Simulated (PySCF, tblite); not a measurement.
# C2H14OSi5: geometry, infrared bands and NMR shifts

What infrared bands and NMR shifts should C2H14OSi5 (`[SiH3][Si]1([SiH3])C[SiH2]O[SiH2]C1`) show?

The runs use tblite 0.8.0 and PySCF 2.14.0, with density-fitted response routines of our own; the level of theory stands in each step. All values are computed, except where a source is named. Atoms are numbered from 0 throughout.

### 1 The starting structure

22 atoms, charge 0, multiplicity 1; geometry from: force field or distance geometry start.

Bonds of the start (Å): Si0–Si1 2.31, Si1–Si2 2.32, Si1–C3 1.87, C3–Si4 1.87, Si4–O5 1.67, O5–Si6 1.66, Si6–C7 1.86, C7–Si1 1.86, Si0–H8 1.49, Si0–H9 1.50, Si0–H10 1.48, Si2–H11 1.49, Si2–H12 1.47, Si2–H13 1.48, C3–H14 1.09, C3–H15 1.11, Si4–H16 1.47, Si4–H17 1.48, Si6–H18 1.47, Si6–H19 1.49, C7–H20 1.09, C7–H21 1.10.

### 2 Geometry optimisation with GFN2-xTB

The job: settings as JSON, then the geometry in Å.

```
{"job": {"kind": "relax", "xc": "GFN2-xTB", "basis": "xTB"}, "charge": 0, "multiplicity": 1}
Si    -2.469100     1.169200    -0.990900
Si    -0.549800     0.187800    -0.171400
Si    -1.386400    -1.535800     1.139000
C      0.351500     1.474300     0.847200
Si     1.967500     0.735400     1.435900
O      2.664800    -0.156900     0.205000
Si     2.049900    -1.130400    -0.996000
C      0.440900    -0.442500    -1.616900
H     -3.233800     0.175100    -1.786900
H     -3.307100     1.666900     0.144200
H     -2.092900     2.310900    -1.860200
H     -2.188600    -2.456500     0.282400
H     -0.272700    -2.274600     1.757900
H     -2.244700    -0.964400     2.205800
H      0.548700     2.360000     0.243300
H     -0.250100     1.793300     1.724200
H      1.714100    -0.154600     2.584100
H      2.891100     1.808200     1.853200
H      3.023500    -1.239100    -2.095700
H      1.818200    -2.480700    -0.421000
H      0.633600     0.383400    -2.309400
H     -0.119000    -1.209600    -2.174600
```

On the command line:

```bash
$ OMP_NUM_THREADS=1 python probes_run.py task.json out
```

This one command runs all jobs of the session in turn.

Output:

```text
step      E/eV     max force
  0    -658.26787    1.905
  1    -658.38512    0.967
  2    -658.45089    0.438
  3    -658.47909    0.371
  4    -658.51368    0.459
  5    -658.55565    0.523
  6    -658.60448    0.517
  7    -658.64202    0.480
  8    -658.66900    0.324
  9    -658.69039    0.277
 10    -658.70377    0.223
 11    -658.71099    0.167
 12    -658.71535    0.117
 13    -658.71878    0.127
 14    -658.72251    0.151
 15    -658.72570    0.109
 16    -658.72744    0.082
 17    -658.72837    0.068
 18    -658.72927    0.107
 19    -658.73041    0.116
 20    -658.73163    0.078
 21    -658.73258    0.069
 22    -658.73323    0.064
 23    -658.73382    0.072
 24    -658.73462    0.080
 25    -658.73563    0.083
 26    -658.73670    0.084
 27    -658.73766    0.085
 28    -658.73845    0.082
 29    -658.73906    0.062
 30    -658.73951    0.045
 31    -658.73991    0.043
 32    -658.74046    0.071
 33    -658.74126    0.102
 34    -658.74221    0.097
 35    -658.74300    0.055
 36    -658.74353    0.047
 37    -658.74399    0.055
 38    -658.74453    0.074
 39    -658.74511    0.062
 40    -658.74558    0.052
 41    -658.74595    0.048
 42    -658.74633    0.061
 43    -658.74678    0.068
 44    -658.74730    0.058
 45    -658.74786    0.053
 46    -658.74841    0.059
 47    -658.74883    0.058
 48    -658.74906    0.039
 49    -658.74920    0.028
 50    -658.74933    0.028
 51    -658.74947    0.031
 52    -658.74960    0.027
 53    -658.74966    0.015
 54    -658.74969    0.013
 55    -658.74972    0.017
 56    -658.74976    0.019
 57    -658.74981    0.015
 58    -658.74984    0.011
 59    -658.74987    0.012
 60    -658.74989    0.015
 61    -658.74992    0.016
 62    -658.74995    0.014
 63    -658.74998    0.012
 64    -658.75000    0.012
 65    -658.75002    0.012
 66    -658.75005    0.014
 67    -658.75008    0.014
 68    -658.75011    0.019
 69    -658.75014    0.019
 70    -658.75017    0.015
 71    -658.75020    0.014
 72    -658.75022    0.011
 73    -658.75024    0.015
 74    -658.75025    0.013
 75    -658.75026    0.006
```

Along the way: (not every step is listed)

```tsv
step	energy from step 0 (eV)	largest force (eV/Å)
0	0.0000	1.9047
1	-0.1173	0.9672
2	-0.1830	0.4381
3	-0.2112	0.3715
4	-0.2458	0.4587
5	-0.2878	0.5233
6	-0.3366	0.5165
7	-0.3741	0.4795
8	-0.4011	0.3237
14	-0.4546	0.1512
20	-0.4638	0.0783
26	-0.4688	0.0845
32	-0.4726	0.0709
38	-0.4767	0.0736
44	-0.4794	0.0585
50	-0.4815	0.0278
56	-0.4819	0.0187
62	-0.4821	0.0142
68	-0.4822	0.0191
70	-0.4823	0.0149
71	-0.4823	0.0142
72	-0.4823	0.0110
73	-0.4824	0.0151
74	-0.4824	0.0128
75	-0.4824	0.0058
```

Distances of close pairs at the start and the end, largest changes first:

```tsv
bond	before (Å)	after (Å)	change (Å)
Si1–C7	1.862	1.928	+0.065
Si1–C3	1.872	1.927	+0.055
Si4–O5	1.673	1.626	-0.046
Si6–C7	1.857	1.898	+0.041
O5–Si6	1.664	1.626	-0.037
Si0–Si1	2.306	2.337	+0.031
Si0–H9	1.496	1.466	-0.030
C3–Si4	1.872	1.898	+0.026
```

The final coordinates are the input of the step that follows.

### 3 Vibrational analysis with GFN2-xTB

The job: settings as JSON, then the geometry in Å.

```
{"job": {"kind": "ir", "xc": "GFN2-xTB", "basis": "xTB"}, "charge": 0, "multiplicity": 1}
Si    -2.508776     1.335470    -1.116627
Si    -0.741582     0.155502    -0.144553
Si    -1.318518    -1.642677     1.225290
C      0.314995     1.413959     0.862242
Si     1.980822     0.719637     1.450743
O      2.557499    -0.272185     0.297845
Si     2.063197    -1.155294    -0.975439
C      0.397811    -0.465297    -1.569985
H     -3.344131     0.471334    -1.956569
H     -3.407164     1.901563    -0.105306
H     -2.123984     2.463216    -1.974974
H     -2.105997    -2.645995     0.495452
H     -0.197239    -2.370948     1.827414
H     -2.170553    -1.216843     2.344198
H      0.500026     2.291180     0.239598
H     -0.258761     1.772536     1.716526
H      1.811321    -0.090375     2.658936
H      3.022382     1.736918     1.585078
H      3.142181    -0.993921    -1.948310
H      1.918559    -2.533659    -0.503152
H      0.584875     0.364924    -2.253689
H     -0.127372    -1.219659    -2.155566
```

Output:

```text
mode    cm-1     km/mol
  1     -12.0      0.01
  2      25.8      0.01
  3      58.5      2.46
  4      75.8      0.03
  5      83.4      1.40
  6      93.1      1.00
  7      99.6      1.44
  8     126.5      4.74
  9     162.0      8.29
 10     189.3     22.58
 11     226.9      3.06
 12     307.0      5.45
 13     368.4     10.38
 14     383.2      6.51
 15     400.2      1.70
 16     421.3      6.98
 17     424.6     38.71
 18     463.9      7.14
 19     488.8     51.38
 20     501.3     34.90
 21     583.4     17.44
 22     599.7      2.26
 23     613.7     71.18
 24     625.2     14.54
 25     626.3     15.56
 26     650.2      0.43
 27     693.9    352.04
 28     737.6     55.17
 29     754.4    137.05
 30     757.8    405.73
 31     769.6   1207.52
 32     771.2    386.31
 33     784.1      2.52
 34     804.2     94.01
 35     811.2    115.94
 36     820.1     19.02
 37     820.2    215.29
 38     831.4    303.75
 39     833.1    315.16
 40     999.5     16.72
 41    1013.1      1.56
 42    1029.2    316.70
 43    1115.9     96.84
 44    1125.0    133.24
 45    1461.2      0.05
 46    1465.1      1.39
 47    2194.7    219.52
 48    2196.5     97.29
 49    2204.0    411.01
 50    2219.8     49.53
 51    2222.0    542.78
 52    2225.3    374.17
 53    2231.0     42.44
 54    2243.9    742.73
 55    2262.9    229.93
 56    2268.2    343.22
 57    2952.6      7.55
 58    2956.6     61.25
 59    2978.8     18.22
 60    2981.4     33.80
```

Which atoms move in the most intense modes:

```tsv
cm⁻¹	km/mol	atoms
694	352.0	C7 16 %, C3 16 %, H20 13 %, H14 13 %
758	405.7	H12 12 %, H13 12 %, H11 12 %
770	1207.5	H10 14 %, H8 14 %, H9 14 %, H19 13 %
771	386.3	H17 21 %, H16 21 %, H18 16 %, H19 16 %
2204	411.0	H10 70 %, H13 13 %, H11 12 %
2222	542.8	H9 51 %, H8 39 %
2225	374.2	H8 49 %, H9 30 %, H12 14 %
2244	742.7	H19 45 %, H16 31 %, H12 12 %
```

### 4 Chemical shifts: PBE0/pcSseg-1

Same as in step 3 but for these lines:

```diff
@@ -1,2 +1,2 @@
-{"job": {"kind": "ir", "xc": "GFN2-xTB", "basis": "xTB"}, "charge": 0, "multiplicity": 1}
+{"job": {"kind": "nmr", "xc": "PBE0", "basis": "pcSseg-1"}, "charge": 0, "multiplicity": 1}
 Si    -2.508776     1.335470    -1.116627
```

Level: GIAO PBE0/pcSseg-1 NMR shielding, non-relativistic, gas phase.

Output:

```text
coarse grid: 20064 points
cycle   1  E = -1606.3662410588  dE =  4.502e-01  |g| = 8.547e-01  |ddm| = 4.293e+00
cycle   2  E = -1606.1579920498  dE =  2.082e-01  |g| = 1.330e+00  |ddm| = 2.097e+00
cycle   3  E = -1606.5033608262  dE = -3.454e-01  |g| = 1.362e-01  |ddm| = 1.570e+00
cycle   4  E = -1606.5065620582  dE = -3.201e-03  |g| = 5.488e-02  |ddm| = 1.614e-01
cycle   5  E = -1606.5072772629  dE = -7.152e-04  |g| = 1.241e-02  |ddm| = 6.529e-02
cycle   6  E = -1606.5073224297  dE = -4.517e-05  |g| = 1.890e-03  |ddm| = 2.338e-02
cycle   7  E = -1606.5073233153  dE = -8.856e-07  |g| = 5.207e-04  |ddm| = 3.368e-03
final grid: 168464 points
cycle   8  E = -1606.5605795601  dE = -1.681e-05  |g| = 9.067e-03  |ddm| = 2.312e-02
cycle   9  E = -1606.5605566602  dE =  2.290e-05  |g| = 1.396e-02  |ddm| = 1.953e-02
cycle  10  E = -1606.5605958482  dE = -3.919e-05  |g| = 8.424e-04  |ddm| = 1.255e-02
cycle  11  E = -1606.5605959593  dE = -1.111e-07  |g| = 2.900e-04  |ddm| = 9.414e-04
cycle  12  E = -1606.5605959792  dE = -1.986e-08  |g| = 4.414e-05  |ddm| = 3.566e-04
cycle  13  E = -1606.5605959797  dE = -4.820e-10  |g| = 1.242e-05  |ddm| = 7.722e-05
converged SCF energy = -1606.5605959797

GIAO shielding tensors (ppm)
atom      isotropic    diamagn.    paramagn.     s11        s22        s33       span
  0 Si     457.362     880.831    -423.469    430.829    452.916    488.340     57.512
  1 Si     400.226     883.441    -483.215    375.974    408.823    415.882     39.908
  2 Si     467.856     881.833    -413.977    455.987    463.511    484.069     28.082
  3 C      188.628     260.964     -72.336    180.994    187.081    197.809     16.815
  4 Si     373.941     879.935    -505.995    338.289    364.517    419.015     80.725
  5 O      301.786     402.195    -100.409    214.231    327.889    363.239    149.008
  6 Si     373.944     879.939    -505.996    338.259    364.524    419.048     80.789
  7 C      188.599     260.973     -72.374    180.983    187.033    197.781     16.799
  8 H       28.234      29.296      -1.062     24.582     26.061     34.058      9.476
  9 H       28.233      29.294      -1.062     24.581     26.060     34.058      9.477
 10 H       28.173      29.504      -1.331     24.637     26.240     33.640      9.003
 11 H       28.217      29.982      -1.765     24.722     25.820     34.109      9.387
 12 H       27.698      30.338      -2.640     23.709     26.639     32.746      9.037
 13 H       28.218      29.982      -1.764     24.722     25.821     34.111      9.388
 14 H       31.246      34.160      -2.914     26.444     29.350     37.945     11.501
 15 H       32.136      33.419      -1.283     27.478     29.187     39.744     12.266
 16 H       26.413      29.842      -3.429     23.770     24.092     31.376      7.606
 17 H       26.387      28.418      -2.031     22.243     24.307     32.611     10.368
 18 H       26.391      28.425      -2.034     22.246     24.311     32.617     10.371
 19 H       26.416      29.847      -3.431     23.772     24.095     31.380      7.607
 20 H       31.242      34.158      -2.916     26.441     29.347     37.939     11.498
 21 H       32.133      33.420      -1.287     27.476     29.184     39.737     12.261
```

Run time: 2.9 min. Hardware: 1 thread of Intel Xeon at 2.50GHz, shared host; peak memory 1.1 GiB.

The references, computed at this level on geometries of the same kind, shield at (ppm): ¹H TMS 31.72, ¹³C TMS 186.9, ²⁹Si TMS 349.2, ¹⁷O H2O 336.1. Their shielding less the atom's gives the shift. The references are single molecules in the gas phase, so shifts against H2O, NH3 or PH3 are not on the usual liquid scales. Atoms listed in one row are averaged.

```tsv
atoms	environment	σ (ppm)	δ (ppm)	δ scaled to CDCl3
C3, C7	sp3 CH2 bonded to 2 Si	188.6	-1.7	-3.6
H16, H17, H18, H19	hydrogen on a silicon bonded to C, O, in a 6-membered ring	26.40	5.32	–
H8, H9, H10, H11, H12, H13	hydrogen on a silicon bonded to Si	28.13	3.59	–
H14, H15, H20, H21	hydrogen on an sp3 CH2 bonded to 2 Si	31.69	0.03	0.13
Si4, Si6	silicon bonded to C, O, 2 H, in a 6-membered ring	373.9	-24.8	–
Si1	silicon bonded to 2 C, 2 Si, in a 6-membered ring	400.2	-51.1	–
Si0, Si2	silicon bonded to Si, 3 H	462.6	-113.5	–
O5	oxygen bonded to 2 Si, in a 6-membered ring	301.8	34.3	–
```

The scaled column applies a straight-line fit of computed shieldings to shifts measured in CDCl3 (root-mean-square error 0.16 ppm for H, 1.9 ppm for C).

Charges from the same density, by scheme (e):

```tsv
atoms	Mulliken	IAO	Hirshfeld	ESP fit
Si0, Si2	0.29	0.28	0.21	0.11
Si1	0.14	0.48	0.23	0.35
C3, C7	-0.84	-0.83	-0.25	-0.48
Si4, Si6	0.90	1.01	0.40	0.64
O5	-0.74	-0.89	-0.31	-0.48
```

Mayer bond orders: Si0–Si1 0.93, Si1–Si2 0.91, Si1–C3 0.89, C3–Si4 0.88, Si4–O5 0.92, O5–Si6 0.92, Si6–C7 0.89, C7–Si1 0.89.

Ring of atoms Si1, C3, Si4, O5, Si6, C7: NICS(0) -1.8, NICS(1) -1.3, NICS(1)zz 3.0 ppm.

### 5 Outcome

| quantity | value |
| --- | --- |
| strongest single infrared mode (GFN2-xTB) | 770 cm⁻¹, 1208 km/mol |
| zero-point energy (GFN2-xTB) | 87.4 kcal/mol |
| ¹³C shifts against TMS (PBE0/pcSseg-1) | -1.7 ppm |
| ¹H shifts against TMS (PBE0/pcSseg-1) | 5.32, 3.59, 0.03 ppm |
| ²⁹Si shifts against TMS (PBE0/pcSseg-1) | -24.8, -51.1, -113.5 ppm |
| ¹⁷O shifts against H2O (PBE0/pcSseg-1) | 34.3 ppm |

**Reading.** Over 75 steps the energy fell by 0.482 eV; of the bonded pairs, Si1–C7 changed most, 1.862 to 1.928 Å. The lowest mode is slightly imaginary (12i cm⁻¹), a soft motion within the noise of the Hessian, so the minimum is not strictly shown. Unscaled tight-binding wavenumbers are off by several per cent, some by more. Its intensities can rank the bands wrongly. At PBE0/pcSseg-1: The widest tensor belongs to O5: span 149 ppm, with a paramagnetic part of -100 ppm.
